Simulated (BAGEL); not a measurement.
# triplet CH3BFN at 3 levels

Wanted: a comparison of 3 runs (UHF/3-21G, ROHF/6-31G*, ROHF/def2-SVPD) of triplet CH3BFN. 

The calculation is run with BAGEL 1.2.2.

## 1. The structure to begin with

The species is CH3BFN (7 atoms), meant as a triplet with charge 0. As SMILES of the parent species, `[H]/N=C(\B)F`. The shape is that of a PBE0-D4/def2-TZVP optimisation. That shape belongs to the parent species and isn't relaxed for this state.

Bond lengths: B1–C2 1.561 Å, C2–N3 1.256 Å, C2–F4 1.341 Å, B1–H5 1.191 Å, B1–H6 1.192 Å, N3–H7 1.018 Å. Angles: B1–C2–N3 126.3°, B1–C2–F4 116.4°, N3–C2–F4 117.0°, C2–B1–H5 119.8°, C2–B1–H6 118.6°, C2–N3–H7 110.2°, H5–B1–H6 121.5°.

## 2. The energy at UHF/3-21G (density fitting with qzvpp-jkfit) (run 1)

input.json reads:

```json
{ "bagel": [

{
  "title": "molecule",
  "basis": "3-21g",
  "df_basis": "qzvpp-jkfit",
  "angstrom": true,
  "geometry": [
    { "atom": "B", "xyz": [      -0.350500,       0.865300,      -0.251700 ] },
    { "atom": "C", "xyz": [       0.571400,      -0.355700,       0.056300 ] },
    { "atom": "N", "xyz": [       0.197700,      -1.487600,       0.452000 ] },
    { "atom": "F", "xyz": [       1.864300,      -0.223700,      -0.274300 ] },
    { "atom": "H", "xyz": [      -0.170600,       1.508700,      -1.237600 ] },
    { "atom": "H", "xyz": [      -1.272000,       1.080800,       0.473100 ] },
    { "atom": "H", "xyz": [      -0.779100,      -1.455800,       0.736500 ] }
  ]
},

{
  "title": "uhf",
  "nopen": 2
},

{
  "title": "print",
  "file": "orbitals.molden",
  "orbitals": true
}

]}
```

Started as:

```console
BAGEL_NUM_THREADS=1 BAGEL input.json > input.out
```

Output:

```text
* using 1 threads per process

  ===============================================================
  ===============================================================

  *** Geometry ***

  { "atom" : "B", "xyz" : [     -0.662349,      1.635180,     -0.475644 ] },
  { "atom" : "C", "xyz" : [      1.079790,     -0.672176,      0.106392 ] },
  { "atom" : "N", "xyz" : [      0.373599,     -2.811157,      0.854156 ] },
  { "atom" : "F", "xyz" : [      3.523016,     -0.422732,     -0.518352 ] },
  { "atom" : "H", "xyz" : [     -0.322387,      2.851030,     -2.338725 ] },
  { "atom" : "H", "xyz" : [     -2.403732,      2.042416,      0.894029 ] },
  { "atom" : "H", "xyz" : [     -1.472286,     -2.751063,      1.391783 ] },

  Number of auxiliary basis functions:      358

  Since a DF basis is specified, we compute 2- and 3-index integrals:
    o Being stored without compression. Storage requirement is 0.005 GB

  Number of basis functions:       42
  Number of electrons      :       30

    * METHOD: MOLECULE                             0.09

  *** Open-shell HF ***

  === Nuclear Repulsion ===
   102.2383708362

      * DIIS with orbital gradients will be used.

  === UHF iteration (3-21g) ===
      0       -216.66364314          0.05275272           0.02
      1       -216.75553944          0.03596191           0.02
      2       -216.78889430          0.02276490           0.02
      3       -216.80960340          0.00504502           0.02
      4       -216.81701465          0.00301999           0.02
      5       -216.81977096          0.00148106           0.02
      6       -216.82060265          0.00066869           0.02
      7       -216.82084097          0.00045026           0.02
      8       -216.82093577          0.00032690           0.03
      9       -216.82103227          0.00025950           0.03
     10       -216.82110040          0.00018603           0.02
     11       -216.82112640          0.00015559           0.02
     12       -216.82114197          0.00013591           0.03
     13       -216.82116355          0.00011124           0.03
     14       -216.82118061          0.00007819           0.03
     15       -216.82119057          0.00005652           0.03
     16       -216.82119631          0.00002606           0.03
     17       -216.82119710          0.00001100           0.03
     18       -216.82119718          0.00000618           0.03
     19       -216.82119722          0.00000295           0.03
     20       -216.82119723          0.00000119           0.03
     21       -216.82119723          0.00000088           0.03
     22       -216.82119723          0.00000069           0.02
     23       -216.82119723          0.00000062           0.02
     24       -216.82119723          0.00000050           0.02
     25       -216.82119723          0.00000037           0.02
     26       -216.82119723          0.00000023           0.03
     27       -216.82119723          0.00000012           0.03
     28       -216.82119723          0.00000008           0.03
     29       -216.82119723          0.00000005           0.03
     30       -216.82119723          0.00000003           0.03
     31       -216.82119723          0.00000002           0.03
     32       -216.82119723          0.00000001           0.03
     33       -216.82119723          0.00000001           0.03
     34       -216.82119723          0.00000001           0.02
     35       -216.82119723          0.00000001           0.03
     36       -216.82119723          0.00000001           0.03
    * SCF iteration converged.

    * S^2 (UHF) is 2.0223

    * Permanent dipole moment:
           (    0.495551,     1.042028,    -0.618592) a.u.

    * METHOD: UHF                                  1.00

    * METHOD: PRINT                                0.01

  ===============================================================
```

It took 1.2 s on 1 thread of Arm Neoverse V1, shared host.

## 3. A single-point energy at ROHF/6-31G(d) (density fitting with qzvpp-jkfit, spherical functions) (run 2)

hf.json reads:

```json
{ "bagel": [

{
  "title": "molecule",
  "basis": "6-31gs.json",
  "df_basis": "qzvpp-jkfit",
  "angstrom": "true",
  "geometry": [
    { "atom": "B", "xyz": [      -0.350500,       0.865300,      -0.251700 ] },
    { "atom": "C", "xyz": [       0.571400,      -0.355700,       0.056300 ] },
    { "atom": "N", "xyz": [       0.197700,      -1.487600,       0.452000 ] },
    { "atom": "F", "xyz": [       1.864300,      -0.223700,      -0.274300 ] },
    { "atom": "H", "xyz": [      -0.170600,       1.508700,      -1.237600 ] },
    { "atom": "H", "xyz": [      -1.272000,       1.080800,       0.473100 ] },
    { "atom": "H", "xyz": [      -0.779100,      -1.455800,       0.736500 ] }
  ]
},

{
  "title": "rohf",
  "nopen": 2
},

{
  "title": "print",
  "file": "orbitals.molden",
  "orbitals": "true"
}

]}
```

The basis set 6-31G* is read from a file made from the Basis Set Exchange's data (not shown).

Started as:

```console
BAGEL_NUM_THREADS=1 BAGEL hf.json > hf.out
```

Output:

```text
* using 1 threads per process

  ===============================================================
  ===============================================================

  *** Geometry ***

  { "atom" : "B", "xyz" : [     -0.662349,      1.635180,     -0.475644 ] },
  { "atom" : "C", "xyz" : [      1.079790,     -0.672176,      0.106392 ] },
  { "atom" : "N", "xyz" : [      0.373599,     -2.811157,      0.854156 ] },
  { "atom" : "F", "xyz" : [      3.523016,     -0.422732,     -0.518352 ] },
  { "atom" : "H", "xyz" : [     -0.322387,      2.851030,     -2.338725 ] },
  { "atom" : "H", "xyz" : [     -2.403732,      2.042416,      0.894029 ] },
  { "atom" : "H", "xyz" : [     -1.472286,     -2.751063,      1.391783 ] },

  Number of auxiliary basis functions:      358

  Since a DF basis is specified, we compute 2- and 3-index integrals:
    o Being stored without compression. Storage requirement is 0.011 GB

  Number of basis functions:       62
  Number of electrons      :       30

    * METHOD: MOLECULE                             0.11

  *** Open-shell HF ***

  === Nuclear Repulsion ===
   102.2383708362

      * DIIS with orbital gradients will be used.

  === ROHF iteration (6-31gs.json) ===
      0       -217.81473358          0.04258209           0.04
      1       -217.91281778          0.03182975           0.04
      2       -217.95000359          0.02263461           0.04
      3       -217.98985153          0.00461878           0.04
      4       -217.99666089          0.00333565           0.04
      5       -218.00271838          0.00222936           0.04
      6       -218.00635991          0.00102682           0.04
      7       -218.00750365          0.00062157           0.04
      8       -218.00782835          0.00062252           0.04
      9       -218.00813633          0.00042964           0.04
     10       -218.00827374          0.00040760           0.04
     11       -218.00847910          0.00038886           0.04
     12       -218.00875039          0.00037487           0.04
     13       -218.00903486          0.00035464           0.04
     14       -218.00970400          0.00038250           0.04
     15       -218.00981961          0.00030270           0.04
[... 22 lines of this table left out ...]
     38       -218.01080218          0.00000029           0.04
     39       -218.01080211          0.00000018           0.04
     40       -218.01080211          0.00000014           0.04
     41       -218.01080212          0.00000010           0.04
     42       -218.01080214          0.00000007           0.04
     43       -218.01080211          0.00000003           0.04
     44       -218.01080211          0.00000002           0.04
     45       -218.01080211          0.00000001           0.04
    * SCF iteration converged.

    * S^2 (ROHF) is 2.0000

    * Permanent dipole moment:
           (    0.500267,     0.644690,    -0.610021) a.u.

    * METHOD: ROHF                                 2.02

    * METHOD: PRINT                                0.01

  ===============================================================
```

Wall time 2.3 s (1 thread of Arm Neoverse V1, shared host).

## 4. A single-point energy at ROHF/def2-SVPD (density fitting with qzvpp-jkfit) (run 3)

Edit input.json of step 2 so:

```diff
@@ -4,3 +4,3 @@
   "title": "molecule",
-  "basis": "3-21g",
+  "basis": "def2-svpd.json",
   "df_basis": "qzvpp-jkfit",
@@ -19,3 +19,3 @@
 {
-  "title": "uhf",
+  "title": "rohf",
   "nopen": 2
```

The basis set def2-SVPD is read from a file made from the Basis Set Exchange's data (not shown).

Started as:

```console
BAGEL_NUM_THREADS=1 BAGEL input.json > input.out
```

Output:

```text
* using 1 threads per process

  ===============================================================
  ===============================================================

  *** Geometry ***

  { "atom" : "B", "xyz" : [     -0.662349,      1.635180,     -0.475644 ] },
  { "atom" : "C", "xyz" : [      1.079790,     -0.672176,      0.106392 ] },
  { "atom" : "N", "xyz" : [      0.373599,     -2.811157,      0.854156 ] },
  { "atom" : "F", "xyz" : [      3.523016,     -0.422732,     -0.518352 ] },
  { "atom" : "H", "xyz" : [     -0.322387,      2.851030,     -2.338725 ] },
  { "atom" : "H", "xyz" : [     -2.403732,      2.042416,      0.894029 ] },
  { "atom" : "H", "xyz" : [     -1.472286,     -2.751063,      1.391783 ] },

  Number of auxiliary basis functions:      358

  Since a DF basis is specified, we compute 2- and 3-index integrals:
    o Being stored without compression. Storage requirement is 0.033 GB

  Number of basis functions:      107
  Number of electrons      :       30

    * METHOD: MOLECULE                             0.15

  *** Open-shell HF ***

  === Nuclear Repulsion ===
   102.2383708362

      * DIIS with orbital gradients will be used.

  === ROHF iteration (def2-svpd.json) ===
      0       -217.60701590          0.03240337           0.09
      1       -217.74566319          0.02461376           0.09
      2       -217.79989661          0.01472013           0.09
      3       -217.83699527          0.00349071           0.09
      4       -217.84496395          0.00227957           0.09
      5       -217.85009361          0.00153270           0.09
      6       -217.85287152          0.00079013           0.09
      7       -217.85395188          0.00049547           0.09
      8       -217.85439894          0.00043760           0.09
      9       -217.85467443          0.00035001           0.09
     10       -217.85493061          0.00032502           0.09
     11       -217.85519809          0.00030318           0.09
     12       -217.85540733          0.00029011           0.09
     13       -217.85582505          0.00028321           0.09
     14       -217.85609221          0.00026365           0.09
     15       -217.85671904          0.00027876           0.09
     16       -217.85691351          0.00022692           0.09
     17       -217.85699509          0.00020530           0.09
     18       -217.85729474          0.00037983           0.09
     19       -217.85741014          0.00016457           0.09
     20       -217.85757159          0.00017456           0.09
     21       -217.85774491          0.00008066           0.09
     22       -217.85776477          0.00008331           0.09
     23       -217.85781306          0.00004227           0.09
     24       -217.85780910          0.00003067           0.09
     25       -217.85782576          0.00002020           0.09
     26       -217.85783037          0.00001617           0.09
     27       -217.85782643          0.00000596           0.09
     28       -217.85782729          0.00000350           0.09
     29       -217.85782902          0.00000185           0.09
     30       -217.85782937          0.00000117           0.09
     31       -217.85782971          0.00000078           0.09
     32       -217.85782943          0.00000042           0.09
     33       -217.85782941          0.00000034           0.09
     34       -217.85782943          0.00000030           0.09
     35       -217.85782944          0.00000025           0.09
     36       -217.85782948          0.00000017           0.09
     37       -217.85782944          0.00000010           0.09
     38       -217.85782944          0.00000006           0.09
     39       -217.85782944          0.00000005           0.09
     40       -217.85782943          0.00000002           0.09
     41       -217.85782943          0.00000001           0.09
     42       -217.85782943          0.00000001           0.09
    * SCF iteration converged.

    * S^2 (ROHF) is 2.0000

    * Permanent dipole moment:
           (    0.535961,     0.678721,    -0.570476) a.u.

    * METHOD: ROHF                                 4.05

    * METHOD: PRINT                                0.03

  ===============================================================
```

It took 4.5 s on 1 thread of Arm Neoverse V1, shared host; peak memory 0.11 GiB.

## 5. All runs side by side

| run | level | energy (Eh) | dipole moment (D) | ⟨S²⟩ | wall time |
| --- | --- | --- | --- | --- | --- |
| 1 | UHF/3-21G (density fitting with qzvpp-jkfit) | -216.821197 | 3.33 | 2.022 | 1.2 s |
| 2 | ROHF/6-31G* (density fitting with qzvpp-jkfit, spherical functions) | -218.010802 | 2.59 | 2.000 | 2.3 s |
| 3 | ROHF/def2-SVPD (density fitting with qzvpp-jkfit) | -217.857829 | 2.63 | 2.000 | 4.5 s |

## 6. Results

| quantity | value |
| --- | --- |
| run 3: total energy | -217.85783 Eh |
| run 3: dipole moment | 2.63 D |
| run 3: ⟨S²⟩ | 2.000 |

**Reading.** The dipole moment (its size) runs from 2.59 D (ROHF/6-31G*) to 3.33 D (UHF/3-21G). The two ends differ in method and basis. All runs together took 8 s, the longest 4.5 s.
